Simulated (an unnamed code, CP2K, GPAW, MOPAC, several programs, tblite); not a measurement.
# SrO: cheap methods against density-functional theory

SrO is computed with 10 methods, from the cheapest up to r2SCAN.

Program: MOPAC, tblite, CP2K, the unnamed code, GPAW (versions at each run). Level of theory: no spin polarisation, static lattice; gaps from single points on the cell relaxed beforehand with r²SCAN. These are calculated values, not measurements.

## Step 1: The structure to begin with

The structure is hexagonal, space group P6_3/mmc (No. 194). Conventional cell: a = 4.270 Å, b = 4.270 Å, c = 5.144 Å, α = 90.00°, β = 90.00°, γ = 120.00°. Sr (site symmetry -6m2) has 5 O at 2.47 to 2.57 Å as nearest neighbours. Around O (site symmetry -6m2) lie 5 Sr at 2.47 to 2.57 Å.

As a file:

```
Sr O
1.0
     4.27002    0.00000    0.00000
    -2.13501    3.69795    0.00000
     0.00000    0.00000    5.14447
Sr O
2 2
Direct
  0.33333 0.66667 0.93750
  0.66667 0.33333 0.43750
  0.33333 0.66667 0.43750
  0.66667 0.33333 0.93750
```

The structure type (database structure) is imposed and need not be the compound's stable one.

**Question.** The methods are PM6, PM7, GFN1-xTB (tblite), GFN2-xTB (tblite), PBE/DZVP, PBE/SZV, coarse PBE, GLLB-SC, PBE, r2SCAN. What gap does r2SCAN give on this cell, and which other methods (full PBE left aside) come nearest to r2SCAN and farthest in gap?

```
                                      quantity                                  value
                                        r2SCAN  gap 3.03 eV, 20.31 Å³/atom, B₀ 75 GPa
gap: nearest and farthest of the other methods    PBE/DZVP (-0.39 eV), PM7 (+5.25 eV)
```

**Reading.** Among the 7 methods compared for the gap (full PBE left aside), PBE/DZVP is nearest to r2SCAN and PM7 farthest. A minimal basis or a coarse cutoff and mesh shifts results by its own error, so closeness to r2SCAN can be chance. Cluster runs see only the k-points that fold onto the zone centre, so their gaps can miss the band edges. GLLB-SC is compared with its derivative discontinuity added. GFN1-xTB (tblite) ended in an unphysical state and is left out of the comparison. No volume is given for PM6, PM7, GFN2-xTB (tblite), PBE/SZV, coarse PBE, which can hide a larger miss. CPU times: 2 s (coarse PBE); r2SCAN itself, 39 s. r2SCAN is a yardstick, not the truth: it usually gives gaps below the measured ones.

Hardware for the timed runs behind this: 1 to 2 threads of Arm Neoverse N1. The hosts were shared with other jobs. The unnamed code was a development build.
